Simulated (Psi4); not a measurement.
**CH2BCl2F (SMILES FB(Cl)CCl): HF/6-31G(d) (spherical functions)**

Aim: the vertical ionisation energy of CH2BCl2F at HF/6-31G* (spherical functions), from 2 runs. 

The results are computed with Psi4 1.11.

3 further runs of the same task are left out: 3 set aside as unsound or not needed.

## 1. Starting point

CH2BCl2F has 7 atoms, charge 0, and is taken as a singlet. As SMILES, `FB(Cl)CCl`. Geometry: relaxed at PBE0-D4/def2-TZVP. This is one conformer, not always the lowest.

Bond lengths: F1–B2 1.315 Å, B2–Cl3 1.747 Å, B2–C4 1.569 Å, C4–Cl5 1.795 Å, C4–H6 1.089 Å, C4–H7 1.087 Å. Angles: F1–B2–Cl3 118.1°, F1–B2–C4 120.1°, Cl3–B2–C4 121.8°, B2–C4–Cl5 103.6°, B2–C4–H6 113.2°, B2–C4–H7 114.4°, Cl5–C4–H6 107.3°, Cl5–C4–H7 107.4°, H6–C4–H7 110.3°.

## 2. Energy and forces at HF/6-31G(d) (spherical functions)

File calc.inp:

```
memory 2200 MB

molecule {
  F      1.449400    -0.768200     1.018700
  B      0.354900    -0.746900     0.290100
  Cl    -0.248500    -2.263700    -0.333500
  C     -0.356700     0.616100    -0.021200
  Cl     0.484700     1.203800    -1.493400
  H     -0.209600     1.364300     0.756900
  H     -1.413000     0.526600    -0.263300
  symmetry c1
  no_reorient
  no_com
}

set basis 6-31G*
set puream true
set e_convergence 1e-09
set d_convergence 1e-08
set scf_type pk

result, w = gradient('hf', return_wfn=True)
oeprop(w, 'MAYER_INDICES', 'QUADRUPOLE', 'WIBERG_LOWDIN_INDICES')
print_variables()
```

Launch:

```bash
$ psi4 -i calc.inp -o calc.out -n 1
```

calc.out:

```text
[...]
  Running in c1 symmetry.
[...]
  Nuclear repulsion =  251.699498113820738
[...]
  Multiplicity = 1
[...]
  Nalpha       = 28
  Nbeta        = 28
[...]
    Number of basis functions: 82
[...]
   @RHF iter   1: -1082.16690148173757   -5.39131e-01   3.98570e-03 DIIS/ADIIS
[...]
   @RHF iter  12: -1082.22297085296168   -5.91172e-12   5.43422e-09 DIIS
[...]
    Orbital Energies [Eh]
    ---------------------
    Doubly Occupied:
       1A   -104.828808     2A   -104.827331     3A    -26.331686
       4A    -11.294452     5A    -10.571014     6A    -10.566469
       7A     -8.039066     8A     -8.036855     9A     -8.036418
      10A     -8.035025    11A     -8.031632    12A     -8.031476
      13A     -7.732825    14A     -1.645450    15A     -1.155626
      16A     -1.127659    17A     -0.937445    18A     -0.803409
      19A     -0.724330    20A     -0.703254    21A     -0.666782
      22A     -0.625434    23A     -0.575485    24A     -0.541403
      25A     -0.494805    26A     -0.482194    27A     -0.453290
      28A     -0.442087
[...]
  @RHF Final Energy: -1082.22297085296168
   => Energetics <=
    Nuclear Repulsion Energy =            251.6994981138207379
    One-Electron Energy =               -1996.3615203103638578
    Two-Electron Energy =                 662.4390513435814682
    Total Energy =                      -1082.2229708529616801
[...]
  -Total Gradient:
     Atom            X                  Y                   Z
    ------   -----------------  -----------------  -----------------
       1        0.006283892683    -0.000400521128     0.004030487335
       2       -0.008173703681     0.003078703470    -0.008203266442
       3        0.001038961193     0.003838647355     0.000870554501
       4        0.007469727976    -0.005990174441    -0.004572120025
       5       -0.001364046663    -0.004297538809     0.004799258140
       6        0.001309659047     0.004929437026     0.004949347717
       7       -0.006564490551    -0.001158553499    -0.001874261230
[...]
 Multipole Moments:
 ------------------------------------------------------------------------------------
     Multipole            Electronic (a.u.)      Nuclear  (a.u.)        Total (a.u.)
 ------------------------------------------------------------------------------------
 L = 1.  Multiply by 2.5417464519 to convert [e a0] to [Debye]
 Dipole X            :        -29.0631926           28.4813852           -0.5818074
 Dipole Y            :         43.8994081          -43.6131782            0.2862298
 Dipole Z            :         38.4904925          -37.9307718            0.5597207
 Magnitude           :                                                    0.8565714
 L = 2.  Multiply by 1.3450342976 to convert [e a0^2] to [Debye ang]
 Quadrupole XX       :       -129.7481805           97.7907234          -31.9574571
 Quadrupole XY       :        -20.9763859           20.6669528           -0.3094331
[...]
```

Run time: 5.4 s. Hardware: 1 thread of Intel Xeon 6975P-C (Granite Rapids), shared host; peak memory 0.27 GiB.

## 3. The doublet cation: the energy at UHF/6-31G(d) (spherical functions)

File ch2bcl2f.xyz:

```xyz
7
CH2BCl2F
F      1.449400    -0.768200     1.018700
B      0.354900    -0.746900     0.290100
Cl    -0.248500    -2.263700    -0.333500
C     -0.356700     0.616100    -0.021200
Cl     0.484700     1.203800    -1.493400
H     -0.209600     1.364300     0.756900
H     -1.413000     0.526600    -0.263300
```

File calc.py:

```python
import psi4

psi4.set_memory(2200000000)
psi4.set_num_threads(1)
psi4.core.set_output_file('psi4.out', False)

with open('ch2bcl2f.xyz') as f:
    atoms = ''.join(f.readlines()[2:])
m = psi4.geometry('1 2\n' + atoms + 'symmetry c1')

options = {'reference': 'uhf', 'puream': True, 'e_convergence': 1e-09, 'd_convergence': 1e-08, 'scf_type': 'pk', 'maxiter': 100}
psi4.set_options(options)

result, w = psi4.energy("hf/6-31G*", return_wfn=True)
psi4.oeprop(w, "DIPOLE", "LOWDIN_CHARGES", "WIBERG_LOWDIN_INDICES")
print(f'hf/6-31G* energy: {result:.10f} Eh')
```

Launch:

```bash
$ python calc.py
```

psi4.out:

```text
[...]
  Running in c1 symmetry.
[...]
  Nuclear repulsion =  251.699498113820709
[...]
  Multiplicity = 2
[...]
  Nalpha       = 28
  Nbeta        = 27
[...]
    Number of basis functions: 82
[...]
   @UHF iter   1: -1081.72252616862079   -9.47560e-02   4.81174e-03 DIIS/ADIIS
[...]
   @UHF iter  26: -1081.83238548207078   -3.41061e-12   7.43349e-09 DIIS
[...]
   @S^2 Observed:                7.592121940E-01
[...]
    Orbital Energies [Eh]
    ---------------------
    Alpha Occupied:
       1A   -105.215950     2A   -105.000691     3A    -26.510610
       4A    -11.548105     5A    -10.951360     6A    -10.741738
       7A     -8.436897     8A     -8.414328     9A     -8.410932
      10A     -8.209707    11A     -8.207589    12A     -8.206807
      13A     -7.937886    14A     -1.821785    15A     -1.513275
      16A     -1.303846    17A     -1.213334    18A     -0.989334
      19A     -0.940781    20A     -0.915499    21A     -0.889879
      22A     -0.870876    23A     -0.860123    24A     -0.824550
      25A     -0.775214    26A     -0.726794    27A     -0.658319
      28A     -0.645934
    Alpha Virtual:
[...]
  @UHF Final Energy: -1081.83238548207078
   => Energetics <=
    Nuclear Repulsion Energy =            251.6994981138207095
    One-Electron Energy =               -1982.7513078362162560
    Two-Electron Energy =                 649.2194242403247699
    Total Energy =                      -1081.8323854820707766
  UHF NO Occupations:
  HONO-2 :   26  A 1.9988572
  HONO-1 :   27  A 1.9971104
[...]
 Multipole Moments:
 ------------------------------------------------------------------------------------
     Multipole            Electronic (a.u.)      Nuclear  (a.u.)        Total (a.u.)
 ------------------------------------------------------------------------------------
 L = 1.  Multiply by 2.5417464519 to convert [e a0] to [Debye]
 Dipole X            :          2.1930970           -2.8937503           -0.7006533
 Dipole Y            :         -0.8468587            3.3574661            2.5106074
 Dipole Z            :         -0.8966387            0.2293251           -0.6673137
 Magnitude           :                                                    2.6906081
[...]
```

Standard output:

```text
hf/6-31G* energy: -1081.8323854821 Eh
```

Wall time 3.3 s (1 thread of Intel Xeon 6975P-C (Granite Rapids), shared host); peak memory 0.28 GiB.

## 4. Summary of results

Level: HF/6-31G* (spherical functions).

```
                                          quantity           value
                    singlet CH2BCl2F: total energy  -1082.22297 Eh
                   singlet CH2BCl2F: dipole moment          2.18 D
                     singlet CH2BCl2F: HOMO energy       -12.03 eV
                     singlet CH2BCl2F: LUMO energy         2.84 eV
                   singlet CH2BCl2F: HOMO–LUMO gap        14.87 eV
        singlet CH2BCl2F: largest force on an atom      0.616 eV/Å
                      doublet cation: total energy  -1081.83239 Eh
doublet cation: HOMO energy (highest over α and β)       -17.55 eV
 doublet cation: LUMO energy (lowest over α and β)        -9.18 eV
                              doublet cation: ⟨S²⟩           0.759
vertical ionisation energy (to the doublet cation)       10.628 eV
```

**Reading.** The vertical ionisation energy comes to 10.63 eV (245 kcal/mol). The largest force (singlet CH2BCl2F) is 0.62 eV/Å: the shape isn't a stationary point for this species at this level. The negative HOMO energy of the first species, 12.03 eV, lies 1.40 eV above that difference.
